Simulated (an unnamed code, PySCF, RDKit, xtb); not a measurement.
# Si3H7OF: a search for the lowest isomer, part 2 of 2

Given the formula Si3H7OF and nothing else, which arrangement of the atoms is the most stable in the gas at 298.15 K, and what are its properties?

xtb, the unnamed code and PySCF; isolated molecules.

### 11 c634a at CCSD(T)/def2-SVP

File input.yaml:

```yaml
crystal:
  periodic: [false, false, false]
  atoms:
    - {symbol: F, position_ang: [-1.296271, -3.048257, 2.399497]}
    - {symbol: O, position_ang: [-1.072041, -0.778088, 1.024823]}
    - {symbol: Si, position_ang: [-0.804966, -2.403966, 0.986738]}
    - {symbol: Si, position_ang: [1.486192, -2.863547, 0.774689]}
    - {symbol: Si, position_ang: [-0.546999, 0.705354, 1.570845]}
    - {symbol: H, position_ang: [-1.663316, -2.982022, -0.080660]}
    - {symbol: H, position_ang: [1.715870, -4.337329, 0.681331]}
    - {symbol: H, position_ang: [2.027617, -2.208648, -0.456183]}
    - {symbol: H, position_ang: [2.216151, -2.331077, 1.965773]}
    - {symbol: H, position_ang: [0.946763, 0.726417, 1.608394]}
    - {symbol: H, position_ang: [-1.079720, 0.963556, 2.938321]}
    - {symbol: H, position_ang: [-1.037102, 1.749973, 0.631512]}
basis:
  gaussian:
    orbitals: def2-SVP
correlation:
  method: ccsd_t
  frozen_orbitals: {F: 1, Si: 5, H: 0, O: 1}
```

Command:

```sh
$ dft run input.yaml --threads 2 --pin off --max-ram 4350MiB --events-out events.jsonl --progress --plain --runs-dir runs
```

Standard output, cut to the lines that bear on the results:

```text
Warning: RAYON_NUM_THREADS=2 ignored (pool sized by the plan → 2); use --threads N
Functional definition: HF
  name "HF"
[...]
1110 factors; integrals over basis functions are off by at most 1.2e-3 eV
[...]
mean field -28433.16588194 eV, -1044.8995734691 hartree, gradient 2.3e-6 eV, S^2 0.000000; 0 other end points of the search recorded, 0 dependent functions left out
17 core orbitals not correlated: weight in the atoms' cores, before any rotation towards them, 1.000 or more for the frozen orbitals, at most 0.000 for the correlated occupied ones
reference -28433.16588194 eV, -1044.8995734691 hartree; 16, 16 occupied and 84, 84 virtual orbitals, 1110 factors
second order -18.03120788 eV of doubles, -0.00000000 eV of singles
cycle   1  -18.98090361 eV  change   -9.5e-1 eV  update   1.1e-1
[...]
cycle   9  -19.69315184 eV  change   -1.6e-5 eV  update   1.4e-5
perturbative correction -0.40882215 eV, -0.0150239368 hartree
Total energy: -28453.26785592 eV, -1045.6383073873 hartree
```

Run time: 6.3 s. Hardware: 2 threads of Intel Xeon 6975P-C (Granite Rapids), shared host; peak memory 0.56 GiB.

### 12 Putting it together

Energies in kcal/mol from c634c; G adds the thermal terms to the CCSD(T)/def2-SVP + MP2/def2-TZVPP - MP2/def2-SVP energy. The columns left of the relaxed level are at the tight-binding geometries.

| label | SMILES | spin | GFN2-xTB | HF/STO-3G | r2SCAN-D4/def2-SVP | r2SCAN-D4/def2-SVP, relaxed | HF/def2-SVP | MP2/def2-SVP | CCSD(T)/def2-SVP + MP2/def2-TZVPP - MP2/def2-SVP | G | share at equilibrium | T1 |
| --- | --- | --- | --- | --- | --- | --- | --- | --- | --- | --- | --- | --- |
| c634c | F[Si@H]([SiH3])O[SiH3] | singlet | 0.0 | 0.0 | 0.0 | 0.0 | 0.0 | 0.0 | 0.0 | 0.0 | 44.7 % | 0.012 |
| c002d | F[SiH2]O[SiH2][SiH3] | singlet | -0.4 | 0.0 | -1.7 | -2.2 | -1.0 | -2.1 | -1.3 | 0.2 | 33.0 % | 0.012 |
| c634a | F[Si@H]([SiH3])O[SiH3] | singlet | 0.0 | 0.3 | 0.0 | -0.2 | 0.7 | 0.2 | 0.1 | 0.4 | 22.3 % | 0.013 |

Lowest found: c634c, `F[Si@H]([SiH3])O[SiH3]`, a singlet of point group C1. Bond lengths: F1–Si3 1.629 Å, O2–Si3 1.648 Å, Si3–Si4 2.339 Å, O2–Si5 1.667 Å, Si3–H6 1.492 Å, Si4–H7 1.495 Å, Si4–H8 1.495 Å, Si4–H9 1.494 Å, Si5–H10 1.494 Å, Si5–H11 1.490 Å, Si5–H12 1.488 Å. Some angles: F1–Si3–O2 108.7°, F1–Si3–Si4 108.6°, O2–Si3–Si4 107.8°, Si3–O2–Si5 147.2°, F1–Si3–H6 106.3°, O2–Si3–H6 109.9°, Si4–Si3–H6 115.4°, Si3–Si4–H7 109.5°, Si3–Si4–H8 110.8°, Si3–Si4–H9 109.3°.

```xyz
12

F     2.1937   -2.4623    0.0048
O     0.5087   -1.0608   -1.5069
Si    2.0654   -1.1684   -0.9769
Si    2.5348    0.7586    0.2622
Si   -0.7141   -1.7434   -2.4103
H     2.9772   -1.4253   -2.1296
H     2.4010    1.9612   -0.6158
H     3.9247    0.7118    0.8095
H     1.5642    0.8671    1.3928
H    -0.1397   -2.4690   -3.5826
H    -1.4922   -2.6962   -1.5695
H    -1.6055   -0.6507   -2.8858
```

### 13 Density, orbitals and dipole (PBE0/def2-SVPD)

File input.yaml:

```yaml
crystal:
  periodic: [false, false, false]
  atoms:
    - {symbol: F, position_ang: [2.193741, -2.462290, 0.004765]}
    - {symbol: O, position_ang: [0.508707, -1.060760, -1.506865]}
    - {symbol: Si, position_ang: [2.065373, -1.168358, -0.976935]}
    - {symbol: Si, position_ang: [2.534794, 0.758628, 0.262215]}
    - {symbol: Si, position_ang: [-0.714059, -1.743369, -2.410254]}
    - {symbol: H, position_ang: [2.977214, -1.425282, -2.129636]}
    - {symbol: H, position_ang: [2.401046, 1.961243, -0.615752]}
    - {symbol: H, position_ang: [3.924707, 0.711757, 0.809470]}
    - {symbol: H, position_ang: [1.564218, 0.867138, 1.392785]}
    - {symbol: H, position_ang: [-0.139700, -2.469026, -3.582639]}
    - {symbol: H, position_ang: [-1.492156, -2.696183, -1.569501]}
    - {symbol: H, position_ang: [-1.605522, -0.650665, -2.885825]}
basis:
  gaussian: {orbitals: def2-SVPD}
output: {forces: true, orbitals: {seedname: orbitals}}
hamiltonian: {xc: pbe0}
```

Command:

```sh
$ dft run input.yaml --threads 2 --pin off --max-ram 4350MiB --events-out events.jsonl --progress --plain --runs-dir runs
```

Standard output, cut to the lines that bear on the results:

```text
Warning: RAYON_NUM_THREADS=2 ignored (pool sized by the plan → 2); use --threads N
Functional definition: PBE0
  name "PBE0"
[...]
1553 factors; their error is unknown
[...]
mean field -28488.59896409 eV, -1046.9367016643 hartree, gradient 5.8e-5 eV, S^2 0.000000; 0 other end points of the search recorded, 0 dependent functions left out
[...]
reference -28488.59901044 eV, -1046.9367033676 hartree; 33, 33 occupied and 141, 141 virtual orbitals, 1553 factors
[...]
Atom 7 at     3.924707     0.711757     0.809470 Å, force    -0.010510    -0.012783    -0.017928 eV/Å
Atom 8 at     1.564218     0.867138     1.392785 Å, force     0.005325    -0.000835    -0.008927 eV/Å
Atom 9 at    -0.139700    -2.469026    -3.582639 Å, force     0.020820     0.013945     0.018621 eV/Å
Atom 10 at    -1.492156    -2.696183    -1.569501 Å, force     0.022099     0.009162     0.025211 eV/Å
Atom 11 at    -1.605522    -0.650665    -2.885825 Å, force     0.016237     0.034010     0.014252 eV/Å
Dipole moment:    -0.039021     0.186957    -0.206715 e Å
```

Run time: 3.9 s. Hardware: 2 threads of Intel Xeon 6975P-C (Granite Rapids), shared host; peak memory 0.51 GiB.

### 14 Frequencies after a tight-binding relaxation (GFN2-xTB)

File start.xyz:

```xyz
12
c634c
F      2.193741    -2.462290     0.004765
O      0.508707    -1.060760    -1.506865
Si     2.065373    -1.168358    -0.976935
Si     2.534794     0.758628     0.262215
Si    -0.714059    -1.743369    -2.410254
H      2.977214    -1.425282    -2.129636
H      2.401046     1.961243    -0.615752
H      3.924707     0.711757     0.809470
H      1.564218     0.867138     1.392785
H     -0.139700    -2.469026    -3.582639
H     -1.492156    -2.696183    -1.569501
H     -1.605522    -0.650665    -2.885825
```

Command:

```sh
$ xtb start.xyz --gfn 2 --ohess tight
```

Standard output, cut to the lines that bear on the results:

```text
[...]
         ::                     SUMMARY                     ::
         :::::::::::::::::::::::::::::::::::::::::::::::::::::
         :: total energy             -17.728442878597 Eh    ::
         :: gradient norm              0.000283757127 Eh/a0 ::
         :: HOMO-LUMO gap              4.406783160285 eV    ::
         ::.................................................::
         :: SCC energy               -17.840545957049 Eh    ::
         :: -> isotropic ES            0.068967569163 Eh    ::
         :: -> anisotropic ES         -0.001444955988 Eh    ::
         :: -> anisotropic XC          0.000530760952 Eh    ::
         :: -> dispersion             -0.008314295182 Eh    ::
         :: repulsion energy           0.112103078452 Eh    ::
         :: add. restraining           0.000000000000 Eh    ::
         :: total charge              -0.000000000000 e     ::
         :::::::::::::::::::::::::::::::::::::::::::::::::::::
[...]
          | TOTAL ENERGY              -17.728442878617 Eh   |
          | TOTAL ENTHALPY            -17.654325573313 Eh   |
          | TOTAL FREE ENERGY         -17.701549198703 Eh   |
          | GRADIENT NORM               0.000284053297 Eh/α |
[...]
```

### 15 Electronic excitations (TD-PBE0/def2-SVPD)

An in-house driver calls PySCF's response routines at TD-PBE0/def2-SVPD; it has no typed input.

Standard output:

```text
coarse grid: 11384 points
cycle   1  E = -1046.6835635284  dE =  7.622e-02  |g| = 8.050e-01  |ddm| = 4.104e+00
cycle   2  E = -1046.4474072335  dE =  2.362e-01  |g| = 1.374e+00  |ddm| = 2.117e+00
cycle   3  E = -1046.8012504660  dE = -3.538e-01  |g| = 8.192e-02  |ddm| = 1.325e+00
cycle   4  E = -1046.8021360969  dE = -8.856e-04  |g| = 6.290e-02  |ddm| = 1.884e-01
cycle   5  E = -1046.8028315600  dE = -6.955e-04  |g| = 8.997e-03  |ddm| = 5.717e-02
cycle   6  E = -1046.8028513894  dE = -1.983e-05  |g| = 8.808e-04  |ddm| = 1.882e-02
cycle   7  E = -1046.8028516542  dE = -2.648e-07  |g| = 2.969e-04  |ddm| = 2.663e-03
final grid: 96200 points
cycle   8  E = -1046.9368059258  dE = -5.659e-06  |g| = 5.653e-03  |ddm| = 4.761e-02
cycle   9  E = -1046.9367944663  dE =  1.146e-05  |g| = 9.600e-03  |ddm| = 1.387e-02
cycle  10  E = -1046.9368118264  dE = -1.736e-05  |g| = 2.486e-04  |ddm| = 8.929e-03
cycle  11  E = -1046.9368118385  dE = -1.205e-08  |g| = 1.147e-04  |ddm| = 4.241e-04
cycle  12  E = -1046.9368118405  dE = -2.043e-09  |g| = 2.565e-05  |ddm| = 1.310e-04
cycle  13  E = -1046.9368118407  dE = -1.769e-10  |g| = 3.641e-06  |ddm| = 4.443e-05
converged SCF energy = -1046.9368118407

Static polarisability (au): isotropic 86.261, principal 75.878 81.393 101.513

Singlet excitations
state   eV       nm        f      main configurations
  1   6.5997    187.9   0.01763   H->L 0.96
  2   6.7498    183.7   0.02213   H->L+1 0.96
  3   7.4281    166.9   0.00244   H-1->L 0.91
  4   7.5675    163.8   0.01878   H->L+2 0.70, H-2->L 0.17
  5   7.7116    160.8   0.00873   H-2->L 0.61, H->L+3 0.15, H->L+2 0.10
  6   7.8610    157.7   0.33534   H->L+3 0.68, H->L+2 0.15
  7   7.9964    155.1   0.04649   H-1->L+1 0.88
  8   8.1201    152.7   0.05010   H->L+4 0.67, H->L+5 0.15

Triplet excitations (Tamm-Dancoff, eV): 5.8817 5.9647 6.9634
```

The roots found:

| excited state | energy (eV) | strength |
| --- | --- | --- |
| 1 | 6.600 | 0.0176 |
| 2 | 6.750 | 0.0221 |
| 3 | 7.428 | 0.0024 |
| 4 | 7.567 | 0.0188 |
| 5 | 7.712 | 0.0087 |
| 6 | 7.861 | 0.3353 |
| 7 | 7.996 | 0.0465 |
| 8 | 8.120 | 0.0501 |

### 16 NMR shieldings (GIAO PBE0/pcSseg-1)

An in-house driver calls PySCF's response routines at GIAO PBE0/pcSseg-1; it has no typed input.

Standard output:

```text
coarse grid: 11384 points
cycle   1  E = -1047.1166412234  dE =  9.930e-02  |g| = 8.692e-01  |ddm| = 3.074e+00
cycle   2  E = -1046.8845197144  dE =  2.321e-01  |g| = 1.432e+00  |ddm| = 1.643e+00
cycle   3  E = -1047.2424876860  dE = -3.580e-01  |g| = 9.135e-02  |ddm| = 1.151e+00
cycle   4  E = -1047.2435452916  dE = -1.058e-03  |g| = 6.406e-02  |ddm| = 1.187e-01
cycle   5  E = -1047.2441755387  dE = -6.302e-04  |g| = 9.771e-03  |ddm| = 4.215e-02
cycle   6  E = -1047.2441916834  dE = -1.614e-05  |g| = 1.039e-03  |ddm| = 1.029e-02
cycle   7  E = -1047.2441919178  dE = -2.344e-07  |g| = 2.207e-04  |ddm| = 1.407e-03
final grid: 96200 points
cycle   8  E = -1047.2865436235  dE = -8.205e-06  |g| = 6.404e-03  |ddm| = 9.842e-03
cycle   9  E = -1047.2865316560  dE =  1.197e-05  |g| = 1.038e-02  |ddm| = 1.010e-02
cycle  10  E = -1047.2865500959  dE = -1.844e-05  |g| = 4.176e-04  |ddm| = 6.728e-03
cycle  11  E = -1047.2865501224  dE = -2.659e-08  |g| = 1.152e-04  |ddm| = 3.815e-04
cycle  12  E = -1047.2865501243  dE = -1.862e-09  |g| = 3.667e-05  |ddm| = 9.218e-05
cycle  13  E = -1047.2865501245  dE = -1.939e-10  |g| = 5.033e-06  |ddm| = 2.993e-05
converged SCF energy = -1047.2865501245

GIAO shielding tensors (ppm)
atom      isotropic    diamagn.    paramagn.     s11        s22        s33       span
  0 F      324.507     469.782    -145.275    231.183    333.868    408.471    177.288
  1 O      278.859     399.916    -121.057    218.461    258.904    359.211    140.750
  2 Si     350.158     877.378    -527.220    312.070    348.737    389.667     77.597
  3 Si     462.120     881.208    -419.089    458.432    462.150    465.777      7.345
  4 Si     386.130     877.993    -491.863    345.858    349.464    463.068    117.210
  5 H       25.705      26.213      -0.509     22.778     23.550     30.786      8.008
  6 H       27.962      29.677      -1.715     24.882     26.183     32.822      7.940
  7 H       27.936      28.116      -0.180     24.880     25.664     33.263      8.383
  8 H       27.777      30.961      -3.184     24.744     25.915     32.671      7.927
  9 H       26.145      26.454      -0.309     23.065     24.599     30.771      7.706
 10 H       26.123      28.553      -2.430     22.754     24.642     30.974      8.219
 11 H       26.287      28.859      -2.572     23.013     24.727     31.121      8.107
```

Isotropic shieldings, averaged over atoms that the bond graph makes equivalent (absolute, not shifts):

| atoms | shielding (ppm) |
| --- | --- |
| F1 | 324.5 |
| O2 | 278.9 |
| Si3 | 350.2 |
| Si4 | 462.1 |
| Si5 | 386.1 |
| H6 | 25.70 |
| H7, H8, H9 | 27.89 |
| H10, H11, H12 | 26.19 |

### 17 The cation at the same geometry (PBE0/def2-SVPD)

input.yaml, as its differences from that of step 13:

```diff
@@ -16,4 +16,9 @@
 basis:
-  gaussian: {orbitals: def2-SVPD}
-output: {forces: true, orbitals: {seedname: orbitals}}
-hamiltonian: {xc: pbe0}
+  gaussian:
+    orbitals: def2-SVPD
+total_charge: 1
+magnetization:
+  spin_polarized: true
+  initial_magnetization: 1
+hamiltonian:
+  xc: {name: PBE0}
```

Command:

```sh
$ dft run input.yaml --threads 2 --pin off --max-ram 4350MiB --events-out events.jsonl --progress --plain --runs-dir runs
```

Standard output, cut to the lines that bear on the results:

```text
Warning: RAYON_NUM_THREADS=2 ignored (pool sized by the plan → 2); use --threads N
[... 2 set-up lines as earlier in the session ...]
[...]
1553 factors; their error is unknown
[...]
mean field -28478.45325303 eV, -1046.5638536600 hartree, gradient 2.3e-5 eV, S^2 0.756013; 3 other end points of the search recorded, 0 dependent functions left out
reference -28478.45329810 eV, -1046.5638553161 hartree; 33, 32 occupied and 141, 142 virtual orbitals, 1553 factors
Total energy: -28478.45329810 eV, -1046.5638553161 hartree
```

Run time: 9.6 s. Hardware: 2 threads of Intel Xeon 6975P-C (Granite Rapids), shared host; peak memory 0.67 GiB.

Difference from the parent: 10.15 eV.

### 18 The anion at the same geometry (PBE0/def2-SVPD)

input.yaml, as its differences from that of step 17:

```diff
@@ -18,3 +18,2 @@
     orbitals: def2-SVPD
-total_charge: 1
 magnetization:
@@ -22,3 +21,6 @@
   initial_magnetization: 1
+total_charge: -1
 hamiltonian:
   xc: {name: PBE0}
+scf:
+  lower_state_search: "off"
```

Command:

```sh
$ dft run input.yaml --threads 2 --pin off --max-ram 4350MiB --events-out events.jsonl --progress --plain --runs-dir runs
```

Standard output, cut to the lines that bear on the results:

```text
Warning: RAYON_NUM_THREADS=2 ignored (pool sized by the plan → 2); use --threads N
[... 2 set-up lines as earlier in the session ...]
[...]
1553 factors; their error is unknown
[...]
mean field -28487.64218089 eV, -1046.9015405304 hartree, gradient 5.4e-6 eV, S^2 0.752118; 0 other end points of the search recorded, 0 dependent functions left out
reference -28487.64223098 eV, -1046.9015423711 hartree; 34, 33 occupied and 140, 141 virtual orbitals, 1553 factors
Total energy: -28487.64223098 eV, -1046.9015423711 hartree
Checks for a lower state left out: stability, starts, cluster_reference, orbital_swaps, neighbouring_geometries, increment
```

Wall time 5.7 s (2 threads of Intel Xeon 6975P-C (Granite Rapids), shared host); peak memory 0.58 GiB.

Parent less the species with the added electron: -0.96 eV. The extra electron isn't bound at this geometry, so the number measures the basis, not the molecule.

### 19 The triplet at the same geometry (PBE0/def2-SVPD)

input.yaml, as its differences from that of step 18:

```diff
@@ -1 +1,4 @@
+basis:
+  gaussian:
+    orbitals: def2-SVPD
 crystal:
@@ -15,12 +18,6 @@
     - {symbol: H, position_ang: [-1.605522, -0.650665, -2.885825]}
-basis:
-  gaussian:
-    orbitals: def2-SVPD
 magnetization:
   spin_polarized: true
-  initial_magnetization: 1
-total_charge: -1
+  initial_magnetization: 2
 hamiltonian:
-  xc: {name: PBE0}
-scf:
-  lower_state_search: "off"
+  xc: pbe0
```

Command:

```sh
$ dft run input.yaml --threads 2 --pin off --max-ram 4350MiB --events-out events.jsonl --progress --plain --runs-dir runs
```

Standard output, cut to the lines that bear on the results:

```text
Warning: RAYON_NUM_THREADS=2 ignored (pool sized by the plan → 2); use --threads N
[... 2 set-up lines as earlier in the session ...]
[...]
1553 factors; their error is unknown
[...]
mean field -28482.70526638 eV, -1046.7201122684 hartree, gradient 5.5e-6 eV, S^2 2.005083; 5 other end points of the search recorded, 0 dependent functions left out
reference -28482.70531567 eV, -1046.7201140798 hartree; 34, 32 occupied and 140, 142 virtual orbitals, 1553 factors
Total energy: -28482.70531567 eV, -1046.7201140798 hartree
```

Wall time 24 s (2 threads of Intel Xeon 6975P-C (Granite Rapids), shared host); peak memory 0.99 GiB.

It lies 5.89 eV above the singlet.

### 20 Summary of results

The summary covers parts 1 to 2.

| quantity | value |
| --- | --- |
| lowest structure found | F[Si@H]([SiH3])O[SiH3], singlet, C1 |
| next finalist | F[SiH2]O[SiH2][SiH3], singlet, 0.2 kcal/mol higher in G |
| share at equilibrium, among the finalists | 44.7 % |
| funnel | 77 starts, 73 minima at GFN2-xTB, 11 screening runs, 6 relaxed, 3 ranked |
| harmonic wavenumbers, lowest and highest (r2SCAN-D4/def2-SVP) | 28 and 2253 cm⁻¹ |
| rotational constants, same geometry | 0.1329, 0.03932, 0.0325 cm⁻¹ |
| dipole moment (PBE0/def2-SVPD) | 1.35 D |
| HOMO energy (PBE0/def2-SVPD) | -8.26 eV |
| LUMO energy (PBE0/def2-SVPD) | -0.44 eV |
| HOMO–LUMO gap (PBE0/def2-SVPD) | 7.82 eV |
| lowest excitation (TD-PBE0/def2-SVPD) | 6.60 eV (f = 0.018) |
| strongest of the states computed, same level | 7.86 eV (f = 0.335) |
| lowest triplet excitation, same level, Tamm-Dancoff | 5.88 eV |
| vertical ionisation energy | 10.15 eV |
| vertical electron affinity | -0.96 eV (unbound: the value depends on the basis) |
| vertical triplet less singlet | +5.89 eV |

The lowest structure found is `F[Si@H]([SiH3])O[SiH3]`. Its margin of 0.2 kcal/mol is inside the likely error of CCSD(T)/def2-SVP + MP2/def2-TZVPP - MP2/def2-SVP with harmonic terms (about 1.5 kcal/mol), so the order of the first two is not settled. The thermal terms turn the order: in electronic energy alone `F[SiH2]O[SiH2][SiH3]` is lowest. With modes this soft, harmonic terms can't settle so small a difference. GFN2-xTB favours the singlet F[SiH2][SiH2]O[SiH3] (c026b, not a finalist); HF/STO-3G favours the singlet F[SiH2]O[SiH2][SiH3] (c002a, not a finalist); r2SCAN-D4/def2-SVP, r2SCAN-D4/def2-SVP, relaxed, HF/def2-SVP and MP2/def2-SVP favour the singlet F[SiH2]O[SiH2][SiH3]. 3 minima inside the window were never screened. The search is not exhaustive (a finite list of starts, one conformer a finalist), so a lower isomer can't be ruled out. Patterns outside the rules of the enumeration were met only by chance. The lowest isomer need not be the one that is made and kept in a bottle, which depends on barriers.
